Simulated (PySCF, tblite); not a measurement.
**C₈H₁₁O₂P: geometry, infrared bands and NMR shifts**

Aim: predict the infrared bands and NMR shifts of C₈H₁₁O₂P (`COc1cc(C)cc(OC)p1`).

Computed with tblite 0.8.0 and PySCF 2.14.0, with density-fitted response routines of our own, on a single molecule in the gas phase. Atoms count from 0, in the outputs and in this text.

## Step 1: Starting geometry

22 atoms, charge 0, multiplicity 1; geometry from: force field or distance geometry start.

Bonds of the start (Å): C0–O1 1.41, O1–C2 1.38, C2–C3 1.37, C3–C4 1.38, C4–C5 1.51, C4–C6 1.35, C6–C7 1.37, C7–O8 1.39, O8–C9 1.40, C7–P10 1.73, P10–C2 1.75, C0–H11 1.09, C0–H12 1.09, C0–H13 1.11, C3–H14 1.09, C5–H15 1.09, C5–H16 1.12, C5–H17 1.10, C6–H18 1.10, C9–H19 1.11, C9–H20 1.10, C9–H21 1.13.

## Step 2: Geometry optimisation with GFN2-xTB

Job settings and geometry (Å):

```
{"job": {"kind": "relax", "xc": "GFN2-xTB", "basis": "xTB"}, "charge": 0, "multiplicity": 1}
C      2.925800     2.101000     0.055900
O      2.751400     0.707200     0.160500
C      1.469900     0.204300     0.122600
C      1.251600    -1.143200     0.216900
C      0.017000    -1.754300     0.196000
C      0.020100    -3.256200     0.320900
C     -1.176400    -1.135200     0.042100
C     -1.397200     0.208300    -0.086500
O     -2.688300     0.692000    -0.228400
C     -2.967900     2.058700    -0.367000
P      0.031000     1.189400    -0.075200
H      3.925600     2.348000     0.427800
H      2.824800     2.363700    -0.998000
H      2.120600     2.594400     0.637700
H      2.139700    -1.754300     0.347700
H      1.012900    -3.642400     0.554000
H     -0.611700    -3.485200     1.220700
H     -0.450200    -3.730900    -0.550700
H     -2.075700    -1.775300     0.043100
H     -4.065600     2.184700    -0.217500
H     -2.370800     2.619300     0.373300
H     -2.697000     2.425300    -1.399000
```

The run is started by

```
> OMP_NUM_THREADS=1 python probes_run.py task.json out
```

The driver reads the jobs from task.json and runs them one after another.

The log of the run:

```text
step      E/eV     max force
  0    -907.32406    3.183
  1    -907.60000    1.728
  2    -907.72076    0.736
  3    -907.80951    0.454
  4    -907.84293    0.470
  5    -907.88310    0.556
  6    -907.91079    0.407
  7    -907.93299    0.252
  8    -907.94599    0.267
  9    -907.95374    0.271
 10    -907.95864    0.177
 11    -907.96214    0.126
 12    -907.96446    0.118
 13    -907.96605    0.103
 14    -907.96751    0.089
 15    -907.96919    0.104
 16    -907.97113    0.095
 17    -907.97321    0.118
 18    -907.97537    0.127
 19    -907.97754    0.113
 20    -907.97955    0.108
 21    -907.98133    0.089
 22    -907.98296    0.106
 23    -907.98448    0.088
 24    -907.98580    0.086
 25    -907.98691    0.078
 26    -907.98798    0.084
 27    -907.98928    0.111
 28    -907.99073    0.098
 29    -907.99208    0.077
 30    -907.99327    0.080
 31    -907.99458    0.097
 32    -907.99629    0.127
 33    -907.99833    0.118
 34    -908.00014    0.113
 35    -908.00143    0.070
 36    -908.00239    0.067
 37    -908.00313    0.060
 38    -908.00367    0.045
 39    -908.00404    0.034
 40    -908.00432    0.039
 41    -908.00456    0.041
 42    -908.00483    0.045
 43    -908.00519    0.057
 44    -908.00567    0.052
 45    -908.00625    0.055
 46    -908.00673    0.041
 47    -908.00701    0.033
 48    -908.00724    0.030
 49    -908.00752    0.040
 50    -908.00781    0.037
 51    -908.00808    0.045
 52    -908.00835    0.042
 53    -908.00863    0.035
 54    -908.00886    0.031
 55    -908.00899    0.024
 56    -908.00906    0.020
 57    -908.00912    0.020
 58    -908.00922    0.023
 59    -908.00932    0.019
 60    -908.00940    0.019
 61    -908.00946    0.021
 62    -908.00953    0.025
 63    -908.00965    0.028
 64    -908.00978    0.026
 65    -908.00988    0.020
 66    -908.00995    0.018
 67    -908.01000    0.015
 68    -908.01005    0.013
 69    -908.01008    0.010
 70    -908.01010    0.011
 71    -908.01011    0.009
```

Step by step: (not every step is listed)

```tsv
step	energy from step 0 (eV)	largest force (eV/Å)
0	0.0000	3.1831
1	-0.2759	1.7285
2	-0.3967	0.7355
3	-0.4855	0.4535
4	-0.5189	0.4702
5	-0.5590	0.5557
6	-0.5867	0.4070
7	-0.6089	0.2517
8	-0.6219	0.2674
13	-0.6420	0.1025
18	-0.6513	0.1267
23	-0.6604	0.0880
28	-0.6667	0.0984
33	-0.6743	0.1179
38	-0.6796	0.0448
43	-0.6811	0.0568
48	-0.6832	0.0305
53	-0.6846	0.0347
58	-0.6852	0.0232
63	-0.6856	0.0278
66	-0.6859	0.0183
67	-0.6859	0.0148
68	-0.6860	0.0133
69	-0.6860	0.0105
70	-0.6860	0.0110
71	-0.6861	0.0093
```

Close pairs (by a distance rule), those that changed most:

```tsv
bond	before (Å)	after (Å)	change (Å)
C4–C6	1.353	1.388	+0.035
C5–H16	1.123	1.089	-0.034
C9–H21	1.128	1.096	-0.032
C7–O8	1.386	1.360	-0.026
C9–H19	1.115	1.089	-0.026
C6–H18	1.104	1.081	-0.022
C7–P10	1.733	1.755	+0.022
C2–C3	1.368	1.388	+0.019
```

The final coordinates are the input of the step that follows.

## Step 3: Infrared spectrum with GFN2-xTB

Job settings and geometry (Å):

```
{"job": {"kind": "ir", "xc": "GFN2-xTB", "basis": "xTB"}, "charge": 0, "multiplicity": 1}
C      2.788757     2.103237     0.035774
O      2.608860     0.717781     0.164725
C      1.334447     0.246722     0.116866
C      1.215000    -1.129968     0.244830
C      0.013030    -1.817485     0.221130
C      0.000933    -3.309873     0.363019
C     -1.197066    -1.156816     0.062486
C     -1.329945     0.214236    -0.082287
O     -2.608077     0.655300    -0.225308
C     -2.796706     2.036968    -0.376973
P     -0.001940     1.361192    -0.092523
H      3.861240     2.279557     0.100093
H      2.409232     2.463789    -0.927506
H      2.274588     2.645611     0.837768
H      2.139565    -1.676925     0.367959
H      1.005017    -3.697584     0.509830
H     -0.615500    -3.603053     1.211310
H     -0.423469    -3.768728    -0.528978
H     -2.113526    -1.730722     0.046249
H     -3.870342     2.190615    -0.471523
H     -2.417456     2.585718     0.493086
H     -2.287053     2.409815    -1.273230
```

The log of the run:

```text
mode    cm-1     km/mol
  1     -33.2      0.61
  2      93.3      4.90
  3      96.6      0.21
  4     118.0      3.75
  5     167.2      0.00
  6     196.4      1.55
  7     199.9      0.20
  8     227.8      2.37
  9     240.5      0.59
 10     241.6      2.81
 11     307.7      0.19
 12     328.3      0.01
 13     433.5      0.50
 14     438.9      0.87
 15     486.5     11.43
 16     504.7      0.00
 17     537.1     12.86
 18     565.9      0.21
 19     570.0      0.16
 20     711.9     10.15
 21     766.9      2.25
 22     832.0     30.97
 23     874.1      0.09
 24     970.0      0.54
 25    1018.2      8.70
 26    1021.0     51.97
 27    1028.4      9.12
 28    1059.9     26.89
 29    1120.6      3.76
 30    1121.4      1.55
 31    1128.6     41.83
 32    1138.5    100.75
 33    1160.6     33.66
 34    1178.8    361.47
 35    1250.0     32.69
 36    1256.4     15.32
 37    1358.7     83.57
 38    1366.6     99.75
 39    1400.7      8.28
 40    1401.9      9.82
 41    1402.9     25.36
 42    1454.1      0.89
 43    1454.3     15.36
 44    1465.6      3.41
 45    1468.3      3.62
 46    1474.3     54.97
 47    1477.0      5.84
 48    1509.8     39.02
 49    1570.1     69.51
 50    2908.4     47.11
 51    2909.6      8.21
 52    2928.1     19.42
 53    2928.9     14.07
 54    3010.2     22.53
 55    3023.3     21.76
 56    3024.8     21.79
 57    3025.6     14.54
 58    3053.0     16.23
 59    3071.9     39.18
 60    3072.2     14.72
```

The strongest bands and the atoms that carry them (share of the mass-weighted mode):

```tsv
cm⁻¹	km/mol	atoms
1021	52.0	C7 11 %, C2 11 %, C0 11 %, C9 11 %
1138	100.8	O8 16 %, C9 15 %, O1 11 %
1179	361.5	O1 18 %, O8 15 %, C2 12 %, C7 10 %
1359	83.6	C2 36 %, C3 15 %, H18 14 %, C4 12 %
1367	99.8	C7 35 %, C6 16 %, H14 12 %, C4 11 %
1474	55.0	H17 33 %, H16 23 %, H15 11 %, C4 10 %
1570	69.5	C3 29 %, C6 27 %, C4 17 %, C7 11 %
2908	47.1	H21 40 %, H20 38 %
```

## Step 4: NMR shieldings: PBE0/pcSseg-1

The job, as its differences from that of step 3:

```diff
@@ -1,2 +1,2 @@
-{"job": {"kind": "ir", "xc": "GFN2-xTB", "basis": "xTB"}, "charge": 0, "multiplicity": 1}
+{"job": {"kind": "nmr", "xc": "PBE0", "basis": "pcSseg-1"}, "charge": 0, "multiplicity": 1}
 C      2.788757     2.103237     0.035774
```

Method: GIAO PBE0/pcSseg-1 NMR shielding, non-relativistic, gas phase.

The log of the run:

```text
coarse grid: 19304 points
cycle   1  E = -802.3345116577  dE =  1.862e+00  |g| = 6.721e-01  |ddm| = 4.575e+00
cycle   2  E = -802.2449714453  dE =  8.954e-02  |g| = 9.651e-01  |ddm| = 1.298e+00
cycle   3  E = -802.4193047613  dE = -1.743e-01  |g| = 1.322e-01  |ddm| = 8.811e-01
cycle   4  E = -802.4231313232  dE = -3.827e-03  |g| = 3.627e-02  |ddm| = 1.750e-01
cycle   5  E = -802.4234073436  dE = -2.760e-04  |g| = 1.052e-02  |ddm| = 4.103e-02
cycle   6  E = -802.4234291178  dE = -2.177e-05  |g| = 4.952e-03  |ddm| = 1.493e-02
cycle   7  E = -802.4234347392  dE = -5.621e-06  |g| = 1.535e-03  |ddm| = 6.083e-03
final grid: 183104 points
cycle   8  E = -802.5105839126  dE = -4.312e-05  |g| = 1.477e-02  |ddm| = 5.331e-02
cycle   9  E = -802.5105289923  dE =  5.492e-05  |g| = 2.239e-02  |ddm| = 2.811e-02
cycle  10  E = -802.5106251834  dE = -9.619e-05  |g| = 2.693e-03  |ddm| = 1.960e-02
cycle  11  E = -802.5106269083  dE = -1.725e-06  |g| = 4.484e-04  |ddm| = 2.823e-03
cycle  12  E = -802.5106269434  dE = -3.516e-08  |g| = 2.503e-04  |ddm| = 7.283e-04
cycle  13  E = -802.5106269595  dE = -1.608e-08  |g| = 5.986e-05  |ddm| = 3.124e-04
cycle  14  E = -802.5106269603  dE = -8.088e-10  |g| = 2.523e-05  |ddm| = 9.105e-05
converged SCF energy = -802.5106269603

GIAO shielding tensors (ppm)
atom      isotropic    diamagn.    paramagn.     s11        s22        s33       span
  0 C      127.841     246.059    -118.218    101.810    109.135    172.578     70.768
  1 O      184.729     395.233    -210.505     31.470    240.301    282.415    250.946
  2 C      -15.067     265.007    -280.074   -144.435     -2.639    101.873    246.309
  3 C       65.060     254.892    -189.832    -19.029     68.330    145.879    164.908
  4 C       38.607     263.598    -224.991    -58.987      3.973    170.836    229.823
  5 C      160.924     244.864     -83.941    138.621    154.981    189.168     50.546
  6 C       65.598     254.610    -189.012    -18.773     63.333    152.236    171.009
  7 C      -13.492     265.011    -278.503   -139.911     -1.891    101.327    241.239
  8 O      187.799     395.391    -207.592     37.002    243.966    282.429    245.426
  9 C      127.853     246.053    -118.200    102.055    108.953    172.552     70.497
 10 P      254.004     972.910    -718.906     56.640    179.057    526.316    469.676
 11 H       27.285      27.095       0.190     22.789     26.079     32.988     10.199
 12 H       27.699      29.685      -1.986     23.740     26.274     33.083      9.343
 13 H       27.689      29.627      -1.939     23.705     26.297     33.064      9.359
 14 H       24.515      34.846     -10.331     19.993     24.019     29.532      9.539
 15 H       29.622      29.185       0.438     24.280     29.365     35.221     10.941
 16 H       28.975      27.789       1.186     24.184     27.820     34.920     10.735
 17 H       28.948      27.830       1.118     24.305     27.604     34.936     10.631
 18 H       24.487      34.736     -10.249     19.821     23.746     29.894     10.073
 19 H       27.299      27.114       0.185     22.783     26.100     33.012     10.229
 20 H       27.684      29.632      -1.947     23.677     26.298     33.079      9.402
 21 H       27.690      29.689      -1.999     23.703     26.271     33.095      9.392
```

It took 42 s on 1 thread of AMD EPYC 9R14, shared host; peak memory 1.1 GiB.

The references, computed at this level on geometries of the same kind, shield at (ppm): 1H TMS 31.72, 13C TMS 186.9, 17O H2O 336.1, 31P H3PO4 318.4. Their shielding less the atom's gives the shift. The references are single molecules in the gas phase, so shifts against H2O, NH3 or PH3 are not on the usual liquid scales. Atoms listed in one row are averaged.

```tsv
atoms	environment	σ (ppm)	δ (ppm)	δ scaled to CDCl3
C2, C7	aromatic carbon bearing oxygen	-14.3	201.2	194.5
C4	substituted aromatic carbon	38.6	148.3	142.8
C3, C6	aromatic CH	65.3	121.6	116.8
C0, C9	methyl carbon bonded to O	127.8	59.1	55.7
C5	methyl carbon on an aromatic ring	160.9	26.0	23.5
H14, H18	hydrogen on an aromatic CH	24.50	7.22	6.91
H11, H12, H13, H19, H20, H21	hydrogen on a methyl carbon bonded to O	27.56	4.16	4.03
H15, H16, H17	hydrogen on a methyl carbon on an aromatic ring	29.18	2.54	2.50
O1, O8	ether oxygen	186.3	149.8	–
P10	phosphorus bonded to 2 C, in a 6-membered ring	254.0	64.4	–
```

The scaled column applies a straight-line fit of computed shieldings to shifts measured in CDCl3 (root-mean-square error 0.16 ppm for H, 1.9 ppm for C).

Charges from the same density, by scheme (e):

```tsv
atoms	Mulliken	IAO	Hirshfeld	ESP fit
C0, C9	-0.05	-0.21	-0.04	-0.17
O1, O8	-0.46	-0.31	-0.10	-0.29
C2, C7	-0.03	0.01	0.02	0.59
C3, C6	-0.05	-0.21	-0.09	-0.84
C4	-0.33	0.04	0.02	0.76
C5	-0.13	-0.42	-0.11	-0.57
P10	0.33	0.14	0.01	-0.49
```

Mayer bond orders: C0–O1 0.90, O1–C2 1.00, C2–C3 1.38, C3–C4 1.41, C4–C5 1.07, C4–C6 1.39, C6–C7 1.40, C7–O8 0.99, O8–C9 0.90, C7–P10 1.23, P10–C2 1.25.

Ring of atoms C2, C3, C4, C6, C7, P10: NICS(0) -9.2, NICS(1) -10.2, NICS(1)zz -23.1 ppm.

## Step 5: Results

```
                                                               quantity                                value
                              strongest single infrared mode (GFN2-xTB)                1179 cm⁻¹, 361 km/mol
                                           zero-point energy (GFN2-xTB)                       107.4 kcal/mol
13C shifts against TMS (PBE0/pcSseg-1, means over atoms taken as alike)  201.2, 148.3, 121.6, 59.1, 26.0 ppm
 1H shifts against TMS (PBE0/pcSseg-1, means over atoms taken as alike)                 7.22, 4.16, 2.54 ppm
17O shifts against H2O (PBE0/pcSseg-1, means over atoms taken as alike)                            149.8 ppm
                               31P shifts against H3PO4 (PBE0/pcSseg-1)                             64.4 ppm
```

**Reading.** The optimisation took 71 steps and gained 0.686 eV; among the bonded pairs, C4–C6 (with another pair as far) changed most, from 1.353 to 1.388 Å. The lowest mode is imaginary (33i cm⁻¹), so the xTB geometry is not a minimum. The strongest single mode, at 1179 cm⁻¹, is spread over several atoms, O1, O8, C2, C7 among them. Unscaled tight-binding wavenumbers are off by several per cent, some by more. Its intensities can rank the bands wrongly. At PBE0/pcSseg-1: Shielding is most anisotropic at P10 (span 470 ppm, paramagnetic term -719 ppm). NICS(1)zz of -23 ppm above the planar ring from C2 marks a diatropic (aromatic) ring current.
